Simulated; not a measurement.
This script for a single point in a Gaussian basis of C₂H₆AlCl, SMILES C[CH2][AlH][Cl] with the program's Python interface holds a mistake.

Input file `c2h6alcl.xyz`:
```text
10

C    -0.87350    0.84390    0.25350
C    -0.06500   -0.28690    0.68910
Al    1.20250   -0.82130   -0.74920
Cl    0.56360   -1.45240   -2.71840
H    -1.50580    0.60720   -0.67910
H    -1.62880    1.17730    1.05210
H    -0.25830    1.77240    0.01850
H     0.54710    0.01470    1.59370
H    -0.70620   -1.13670    0.96750
H     2.80730   -0.76960   -0.42460
```

Script `energy_c2h6alcl.py`:
```python
"""Single point of C2H6AlCl in a Gaussian basis."""

import warnings

import dft as az


def main() -> None:
    warnings.simplefilter("ignore", az.DeckWarning)

    mol = az.Crystal.molecule_from_extxyz("c2h6alcl.xyz")

    base = (
        mol.calculation()
        .basis(gaussian="def2-TZVP")
        .functional("r2scan")
    )
    outcome = base.run(nproc=4)
    summary = outcome.report

    print("reference energy %16.6f eV" % summary["reference_energy_ev"])
    print("total energy     %16.6f eV" % summary["free_energy_ev"])
    print("occupied orbitals outside the frozen core (up, down):", summary["n_occupied"], " frozen:", summary["n_frozen"], " virtual:", summary["n_virtual"])

    state = summary["mean_field"]["state"]
    print(f"mean field: {state['energy']['hartree']:.7f} Ha, <S^2> = {abs(state['spin_squared']):.4f}, stability: {state.get('stability', {}).get('kind')}")


if __name__ == "__main__":
    main()
```

```console
$ python energy_c2h6alcl.py
Traceback (most recent call last):
  File "energy_c2h6alcl.py", line 30, in <module>
    main()
    ~~~~^^
  File "energy_c2h6alcl.py", line 18, in main
    outcome = base.run(nproc=4)
TypeError: Calculation.run() got an unexpected keyword argument 'nproc'
$ echo $?
1
```

Find the fault and give the corrected script.

The fault: run() has no such keyword. The change:

`energy_c2h6alcl.py`
```python
"""Single point of C2H6AlCl in a Gaussian basis."""

import warnings

import dft as az


def main() -> None:
    warnings.simplefilter("ignore", az.DeckWarning)

    mol = az.Crystal.molecule_from_extxyz("c2h6alcl.xyz")

    base = (
        mol.calculation()
        .basis(gaussian="def2-TZVP")
        .functional("r2scan")
    )
    outcome = base.run()
    summary = outcome.report

    print("reference energy %16.6f eV" % summary["reference_energy_ev"])
    print("total energy     %16.6f eV" % summary["free_energy_ev"])
    print("occupied orbitals outside the frozen core (up, down):", summary["n_occupied"], " frozen:", summary["n_frozen"], " virtual:", summary["n_virtual"])

    state = summary["mean_field"]["state"]
    print(f"mean field: {state['energy']['hartree']:.7f} Ha, <S^2> = {abs(state['spin_squared']):.4f}, stability: {state.get('stability', {}).get('kind')}")


if __name__ == "__main__":
    main()
```

The mended script runs so:

```console
$ python energy_c2h6alcl.py
reference energy    -21291.443766 eV
total energy        -21291.443766 eV
occupied orbitals outside the frozen core (up, down): [24, 24]  frozen: 0  virtual: [148, 148]
mean field: -782.4461266 Ha, <S^2> = 0.0000, stability: minimum
```

Total energies depend on the basis set; only differences at equal settings carry meaning. The geometry is a force-field or estimated start, not a minimum of this method, and the basis set is short of its limit. Timing: 9.7 s on 1 thread of Arm Neoverse V1, on a shared host, peak memory 0.27 GiB.
